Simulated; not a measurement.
# OsBr3 (ReO3 type): response to moved atoms and strain, part 2 of 2

How does OsBr3 (ReO3 type) push back when it is distorted? Each run changes the relaxed cell in one way. This structure was made by substitution into a known type, so it needn't be the compound's stable form.

DFT PBE+U (U_eff = 2 eV on Os 5d), scalar-relativistic, plane waves, PAW. The steps go on from the part before.

## 3. Strain e3 = +0.02, atoms carried along

Contents of input.yaml:

```yaml
crystal:
  lattice:
    - [5.1778731248, 0.0, 0.0]
    - [0.0, 5.1778731248, 0.0]
    - [0.0, 0.0, 5.2814305873]
  atoms:
    - { symbol: Os, position: [0.0, 0.0, 0.0], spin: 2.53 }
    - { symbol: Br, position: [0.5, 0.0, 0.0] }
    - { symbol: Br, position: [0.0, 0.0, 0.5] }
    - { symbol: Br, position: [0.0, 0.5, 0.0] }
basis:
  ecutwfc: 420
  ecutrho_ratio: 4
kpoints:
  mp_grid: { grid: [6, 6, 6] }
hamiltonian:
  xc: pbe
  hubbard:
    sites:
      - { species: Os, l: d, u_eff: 2.0, starting_ns: start.occupation_matrices }
    ns_hold: { iters: 6 }
scf:
  occupations: { method: gaussian, width: 0.05 }
  lower_state_search: "off"
output:
  forces: true
  stress: true
  eigenvalues: true
  populations: true
  hubbard: { sites: [{ species: Os, l: d }] }
magnetization:
  spin_polarized: true
```

The open shells start from the occupation matrices of the run at the neighbouring geometry (file start.occupation_matrices).

The run is started by

```
$ dft run input.yaml --threads 2 --pin off --max-ram 2662MiB --backend cpu --events-out ev --progress --plain --runs-dir out
```

What it wrote:

```text
Warning: RAYON_NUM_THREADS=2 ignored (pool sized by the plan → 2); use --threads N
Os: projections on atomic orbitals take those of the free atom [Kr 4d10 4f14] 5s2 5p6 5d6 6s2, of charge +0.00 (hamiltonian.pseudopotentials.projection_atoms); the dataset's partial waves leave at most 7.8e-5 of an orbital's norm unspanned inside its sphere
Br: projections on atomic orbitals take those of the free atom [Ar 3d10] 4s2 4p5, of charge +0.00 (hamiltonian.pseudopotentials.projection_atoms); the dataset's partial waves leave at most 2.8e-6 of an orbital's norm unspanned inside its sphere
hamiltonian.hubbard.sites[].starting_ns: atoms 0 take their starting occupation matrices from start.occupation_matrices, whose run converged (SHA-256 )
Engine: dft, aarch64-unknown-linux-gnu
Pseudopotentials: kind: paw
Pseudopotential: Os, paw, valence charge 16, recommended cutoff 420 eV (normal), Os.paw
Pseudopotential: Br, paw, valence charge 7, recommended cutoff 420 eV (normal), Br.paw
Functional definition: PBE
  parameter kappa = 0.804
  parameter beta = 0.06672455060314922
  exchange = pbe_x(kappa = kappa, mu = beta*pi^2/3)
  correlation = pbe_c(beta = beta)
Crystal: 4 atoms, lattice volume = 141.597 Å³
Basis set: ecut = 420 eV, 2793 PW (Γ), exchange–correlation on 72×72×72 points (8 copies of the dense FFT grid, shifted against one another)
Bands: 24, of which v1, the nominal top of the filled ones, is band 19 counted from 1 (18 counted from 0)
Symmetry: 16 space group operations
Space group: P4/mmm (ITA 123), of the structure as read, at distance tolerance 5.2e-5 Å
Magnetic group: BNS 123.339 (UNI 999), of the structure as read, at distance tolerance 5.2e-5 Å
k-points: 40 of 216
Non-local potential: Os, projectors of the file, l = 0: 3, l = 1: 2, l = 2: 2, l = 3: 1
Non-local potential: Br, projectors of the file, l = 0: 2, l = 1: 2, l = 2: 2
PAW form: soft (Blöchl's): semilocal exchange-correlation on the pseudo side does not see the compensation charge
PAW one-centre angular grid: Os, 590 points (default); XC on 64 Gauss nodes
PAW one-centre angular grid: Br, 110 points (default); XC on 64 Gauss nodes
Initial density: superposition of atomic densities (chi_scale 0.1, normalization cell, long waves kept (reshape's long-wave potential 0.01 eV rms))
Starting moments: Σ|m| = 2.53 μB on 1 of 4 sites
Initial wavefunctions: pseudopotential atomic-orbital guess
Functional: x = pbe(κ = 0.804, μ = 0.2195149727645171), c = pbe(β = 0.06672455060314922)
SCF iter   1: F=—  HF=-19730.830089 eV  |F-HF|=—  |Δ(HF+E_count)|=         —  Δρ=2.94e-2 (↑2.14e-2 ↓2.94e-2)  dr2=1.74e0  dr2_m=5.84e-1  M=3.051 μB ∫|m|=3.068 μB  β_m=0.30  ethr=3.10e-3  ⟨swp⟩=6.9  Hψ=9686  notcnv=0
preconditioner: auto → none  [metal: Δε(μ)=0.007 eV  Ē_g=9.064 eV  σ=0.050 eV  W_gap=0.08  n_scr=26 (ndim 8)  ℏωp=16.8 eV  f_vac=0.212  D(μ)=3.51/eV (n_scr^D=26)  sad-step TF]
SCF iter   2: F=—  HF=-19730.691792 eV  |F-HF|=—  |Δ(HF+E_count)|=   1.38e-1  Δρ=1.63e-2 (↑1.61e-2 ↓1.63e-2)  dr2=2.21e-1  dr2_m=2.70e-1  M=3.089 μB ∫|m|=3.113 μB  β_m=1.00  ethr=3.10e-3  ⟨swp⟩=2.0  Hψ=2816  notcnv=0  defer=38
SCF iter   3: F=—  HF=-19730.826396 eV  |F-HF|=—  |Δ(HF+E_count)|=   1.35e-1  Δρ=5.19e-3 (↑4.95e-3 ↓5.19e-3)  dr2=2.02e-2  dr2_m=2.09e-2  M=3.343 μB ∫|m|=3.376 μB  β_m=1.00  ethr=5.97e-4  ⟨swp⟩=2.1  Hψ=3337  notcnv=0  defer=46
SCF iter   4: F=—  HF=-19730.840301 eV  |F-HF|=—  |Δ(HF+E_count)|=   1.39e-2  Δρ=2.21e-3 (↑1.69e-3 ↓2.21e-3)  dr2=4.29e-3  dr2_m=2.32e-3  M=3.407 μB ∫|m|=3.448 μB  β_m=1.00  ethr=5.46e-5  ⟨swp⟩=2.0  Hψ=3521  notcnv=0  defer=76
SCF iter   5: F=—  HF=-19730.839879 eV  |F-HF|=—  |Δ(HF+E_count)|=   4.22e-4  Δρ=6.00e-4 (↑6.00e-4 ↓5.50e-4)  dr2=1.22e-3  dr2_m=1.20e-4  M=3.418 μB ∫|m|=3.464 μB  β_m=0.30  ethr=1.16e-5  ⟨swp⟩=2.0  Hψ=3417  notcnv=0  defer=76
Mixer restart at iter 5: flushing history
spin-set hold released at iteration 5 (site moments contracting): the magnetisation degrees of freedom join the quasi-Newton model from the next iteration; the mixer history was flushed
SCF iter   6: F=—  HF=-19730.838539 eV  |F-HF|=—  |Δ(HF+E_count)|=   1.34e-3  Δρ=5.49e-4 (↑2.62e-4 ↓5.49e-4)  dr2=3.52e-4  dr2_m=1.49e-4  M=3.423 μB ∫|m|=3.470 μB  β_m=0.51  ethr=3.29e-6  ⟨swp⟩=2.3  Hψ=2997  notcnv=0  defer=76
SCF iter   7: F=—  HF=-19730.838430 eV  |F-HF|=—  |Δ(HF+E_count)|=   1.09e-4  Δρ=7.12e-4 (↑5.04e-4 ↓7.12e-4)  dr2=4.48e-3  dr2_m=3.56e-5  M=3.419 μB ∫|m|=3.467 μB  β_m=0.51  ethr=9.51e-7  ⟨swp⟩=2.2  Hψ=3334  notcnv=0  defer=76
Mixer restart at iter 7: flushing history
SCF iter   8: F=—  HF=-19730.837563 eV  |F-HF|=—  |Δ(HF+E_count)|=         —  Δρ=1.67e-4 (↑8.82e-5 ↓1.67e-4)  dr2=4.66e-5  dr2_m=1.80e-5  M=3.429 μB ∫|m|=3.478 μB  β_m=0.51  ethr=9.51e-7  ⟨swp⟩=2.0  Hψ=3321  notcnv=0  defer=77
SCF iter   9: F=—  HF=-19730.837702 eV  |F-HF|=—  |Δ(HF+E_count)|=   1.39e-4  Δρ=1.53e-4 (↑1.26e-4 ↓1.53e-4)  dr2=1.24e-5  dr2_m=2.32e-5  M=3.433 μB ∫|m|=3.482 μB  β_m=0.71  ethr=1.26e-7  ⟨swp⟩=2.2  Hψ=2989  notcnv=0  defer=77
SCF iter  10: F=—  HF=-19730.837814 eV  |F-HF|=—  |Δ(HF+E_count)|=   1.12e-4  Δρ=2.46e-4 (↑1.10e-4 ↓2.46e-4)  dr2=7.40e-5  dr2_m=3.87e-5  M=3.440 μB ∫|m|=3.489 μB  β_m=0.86  ethr=3.36e-8  ⟨swp⟩=2.1  Hψ=3195  notcnv=0  defer=77
SCF iter  11: F=—  HF=-19730.838006 eV  |F-HF|=—  |Δ(HF+E_count)|=   1.92e-4  Δρ=1.72e-4 (↑1.72e-4 ↓1.66e-4)  dr2=2.70e-4  dr2_m=1.07e-5  M=3.451 μB ∫|m|=3.500 μB  β_m=0.70  ethr=3.36e-8  ⟨swp⟩=2.9  Hψ=3931  notcnv=0  defer=77
SCF iter  12: F=—  HF=-19730.838012 eV  |F-HF|=—  |Δ(HF+E_count)|=   5.39e-6  Δρ=2.22e-4 (↑1.00e-4 ↓2.22e-4)  dr2=7.36e-5  dr2_m=3.00e-5  M=3.462 μB ∫|m|=3.510 μB  β_m=0.28  ethr=3.36e-8  ⟨swp⟩=3.2  Hψ=3910  notcnv=0  defer=77
SCF iter  13: F=—  HF=-19730.838049 eV  |F-HF|=—  |Δ(HF+E_count)|=   3.76e-5  Δρ=1.27e-4 (↑7.50e-5 ↓1.27e-4)  dr2=7.85e-6  dr2_m=1.27e-5  M=3.468 μB ∫|m|=3.517 μB  β_m=0.86  ethr=3.36e-8  ⟨swp⟩=2.0  Hψ=3316  notcnv=0  defer=77
SCF iter  14: F=—  HF=-19730.838122 eV  |F-HF|=—  |Δ(HF+E_count)|=   7.24e-5  Δρ=7.69e-5 (↑2.31e-5 ↓7.69e-5)  dr2=6.14e-6  dr2_m=2.40e-6  M=3.484 μB ∫|m|=3.533 μB  β_m=0.93  ethr=2.12e-8  ⟨swp⟩=2.8  Hψ=3767  notcnv=0  defer=77
SCF iter  15: F=—  HF=-19730.838108 eV  |F-HF|=—  |Δ(HF+E_count)|=   1.34e-5  Δρ=1.14e-4 (↑5.22e-5 ↓1.14e-4)  dr2=1.23e-5  dr2_m=7.98e-6  M=3.481 μB ∫|m|=3.529 μB  β_m=0.81  ethr=1.66e-8  ⟨swp⟩=2.5  Hψ=3548  notcnv=0  defer=77  recentre
SCF iter  16: F=—  HF=-19730.838118 eV  |F-HF|=—  |Δ(HF+E_count)|=   9.84e-6  Δρ=8.39e-5 (↑4.59e-5 ↓8.39e-5)  dr2=3.62e-6  dr2_m=5.24e-6  M=3.492 μB ∫|m|=3.541 μB  β_m=0.76  ethr=1.66e-8  ⟨swp⟩=2.8  Hψ=3852  notcnv=0  defer=77
SCF iter  17: F=—  HF=-19730.838132 eV  |F-HF|=—  |Δ(HF+E_count)|=   1.37e-5  Δρ=1.16e-5 (↑5.06e-6 ↓1.16e-5)  dr2=1.24e-7  dr2_m=8.39e-8  M=3.487 μB ∫|m|=3.536 μB  β_m=0.80  ethr=9.77e-9  ⟨swp⟩=2.2  Hψ=3395  notcnv=0  defer=77
SCF iter  18: F=-19730.838132 eV  HF=-19730.838132 eV  |F-HF|=1.13e-9  |Δ(HF+E_count)|=   2.30e-7  Δρ=2.20e-6 (↑8.79e-7 ↓2.20e-6)  dr2=5.21e-9  dr2_m=2.43e-9  M=3.488 μB ∫|m|=3.536 μB  ethr=2.70e-10  ⟨swp⟩=8.0  Hψ=8267  notcnv=0
SCF 1 converged in 18 iterations: F = -19730.838132 eV  dr2 = 5.21e-9
SCF converged after 18 iterations
Magnetization: 3.4876 μB (20.2438 up, 16.7562 down)
Absolute magnetization: 3.5318 μB (∫|ρ↑−ρ↓|, with the PAW one-centre terms)
Spin contamination: 0.0383 ħ² per cell (⟨S²⟩ above its minimum at these occupations)
Per-site moments (μB) at R_I (Å): [(2.3627749475318915, 1.06793633199), (0.1572454944307831, 1.06793633199), (0.14707986652750157, 1.089295058630625), (0.15724549443078328, 1.06793633199)]
Free energy (F): -19730.838132 eV
Harris-Foulkes:  -19730.838132 eV  (|F-HF|=1.13e-9)
Internal energy: -19730.836265 eV  (E = F + TS)
E sigma→0 (E₀):  -19730.837199 eV
Entropy (-TS):   -0.001867 eV (-0.467 meV/atom)
Fermi energy:    3.259738 eV
--- Per-component energies (eV) ---
  E_band       = -490.168784
  E_kinetic    = 960.703662
  E_local      = -3555.523638  (includes V_loc(G=0)·N_el)
  E_nonlocal   = 208.087170
  E_hartree    = 1366.798677
  E_xc         = -1055.398058
  E_vxc        = -588.349259  (∫ρ·V_xc dr)
  E_hubbard    = 1.473896  (on-site DFT+U / exact-exchange correction)
  E_vhub       = -3.626251  (the Hubbard potential's part of the band-sum identity)
  E_paw        = -15752.373519  (= ΣΔE_a)
  E_vpaw       = -245.059552  (= ΣTr[D̂ρ^β])
  E_aug_tail   = -0.000077  (compensation charges beyond the density's cutoff)
  E_ewald      = -1904.604378
  E_smearing   = -0.001867  (= −TS)
  E_closure    = 0.000000  (closes the sum)
  Σ components = -19730.838132   (vs F -19730.838132, Δ=0.00e0)
--- Specified on-site occupations, and those of the state reported ---
  electrons in the specified blocks: 6.6015 specified, 6.5740 found
  site 0 (l=d) ↓: largest change of an orbital's occupation 0.0306; electrons 2.0090 specified, 1.9589 found; spectral distance 0.0365
  site 0 (l=d) ↑: largest change of an orbital's occupation 0.0156; electrons 4.5925 specified, 4.6152 found; spectral distance 0.0166
--- Forces (eV/Å), atoms counted from 1 ---
  atom   1  Os    -0.00000000     0.00000000     0.00000000
  atom   2  Br    -0.00000000    -0.00000000    -0.00000000
  atom   3  Br     0.00000000    -0.00000000     0.00000000
  atom   4  Br    -0.00000000     0.00000000     0.00000000
  max |Σ_I F_I| component: 8.04e-30 eV/Å
--- Stress (GPa, compression-positive) ---
       -0.152626       0.000000       0.000000
        0.000000      -0.152626       0.000000
        0.000000       0.000000      -1.520738
  P = ⅓ Tr σ = -0.6087 GPa (-6.087 kbar)
--- Band table (eV; the first three rows and the last of 80) ---
  k-point 0 ↑: bands = ["-83.9244", "-43.5289", "-43.5289", "-43.5172", "-12.3338", "-11.6942", "-11.5529", "-1.2798", "-1.2798", "-1.2097", "-0.5897", "-0.5460", "-0.5460", "0.5225", "0.5859", "1.1387", "1.1998", "1.1998", "1.3940", "1.4079", "1.4079", "3.5562", "7.7895", "10.5177"]
  k-point 1 ↑: bands = ["-83.9244", "-43.5289", "-43.5289", "-43.5172", "-12.2969", "-11.6931", "-11.5405", "-1.8753", "-1.2665", "-1.2665", "-0.6809", "-0.6809", "-0.5883", "0.4571", "0.5859", "1.1013", "1.2536", "1.2536", "1.5520", "1.5520", "1.6910", "4.3838", "8.0693", "10.5143"]
  k-point 2 ↑: bands = ["-83.9244", "-43.5289", "-43.5289", "-43.5173", "-12.2242", "-11.6908", "-11.5098", "-2.7803", "-1.2216", "-1.2216", "-0.9203", "-0.9203", "-0.5854", "0.3437", "0.5861", "1.0287", "1.2814", "1.2814", "1.8778", "1.8778", "1.8890", "6.3874", "8.7835", "10.3213"]
  k-point 39 ↓: bands = ["-82.6187", "-41.8602", "-41.8602", "-41.8340", "-11.4749", "-11.4749", "-11.3152", "-3.6627", "-1.7749", "-1.5509", "-0.8900", "-0.7358", "-0.7358", "2.2625", "2.2670", "2.2670", "3.9517", "3.9517", "3.9740", "7.4163", "7.6709", "8.6905", "8.8937", "9.0831"]
Occupation matrices written to <dir>
--- Löwdin populations: 4 sites ---
  site symbol       q [e]    m [muB]
     0     Os     15.2502     2.7435
     1     Br      7.1800     0.2420
     2     Br      7.2120     0.2204
     3     Br      7.1800     0.2420
  spilling = 0.004803 (of n_electrons = 37.000000)
--- Occupation matrices: 1 shell (run DFT+U table (all-electron-ortho-atomic); ε = 7.39e-3) ---
  Os0 d_5D: site group D4h (4/mmm)
  Os0 d_5D up     Tr n = 4.6152  λ = 0.811 0.821 0.994 0.994 0.994  [x2-y2 1.00 (Eg 1.00) B1g(1.00) | z2 1.00 (Eg 1.00) A1g(1.00) | 3× xz 0.33 (T2g 1.00) Eg(0.67)]
  Os0 d_5D dn     Tr n = 1.9589  λ = 0.284 0.295 0.459 0.459 0.462  [z2 1.00 (Eg 1.00) A1g(1.00) | x2-y2 1.00 (Eg 1.00) B1g(1.00) | 3× xz 0.33 (T2g 1.00) Eg(0.67)]
  specified occupation → Os0 d_5D up: matrix, ‖Δ‖_F = 0.0166, Tr Δ = -0.0226, displaced = 0.0113, d_λ = 0.0166; orbital distance = 0.0000
  specified occupation → Os0 d_5D dn: matrix, ‖Δ‖_F = 0.0365, Tr Δ = +0.0501, displaced = 0.0272, d_λ = 0.0365; orbital distance = 0.0000
  Tr n, λ and their labels are of the run-group-symmetrised matrices; stabiliser: 16 of 32 elements of G0×{1,Θ} (closed), max defect 2.5e-15 at τ = 1.6e-3
```

Wall time 14 s (2 threads of Arm Neoverse V2, shared host); peak memory 0.56 GiB.

Read off: volume 35.399 Å³/atom, pressure -0.61 GPa, metallic, spin moments in the atoms' spheres Os 2.36; Br 0.16, 0.15 μB.

## 4. Results

The summary covers parts 1 to 2.

| change | change of free energy (meV/atom) | largest force (eV/Å) | largest change of stress (GPa) |
| --- | --- | --- | --- |
| atom 3 (Br) moved 0.08 Å along x | 0.60 | 0.102 | 0.03 |
| strain e3 = +0.02, atoms carried along | 3.50 | 0.000 | 1.56 |

Moving atom 3 by 0.08 Å meets a restoring force of 0.061 eV/Å along the move, a force constant of about 0.8 eV/Å². The strain e3 = +0.02 changes that stress component by -1.56 GPa (compression positive), a ratio of 78 GPa; that is a secant over a finite strain with the atoms carried along, not the elastic constant. No change lowers the energy by more than 0.5 meV/atom; other distortions weren't tried. With a Hubbard U or exact exchange the result depends on the state in which the open shell ends, and a lower one can't be excluded. Spin–orbit coupling is left out, though the cell holds Os; in elements this heavy it can shift levels and gaps by tenths of an eV.
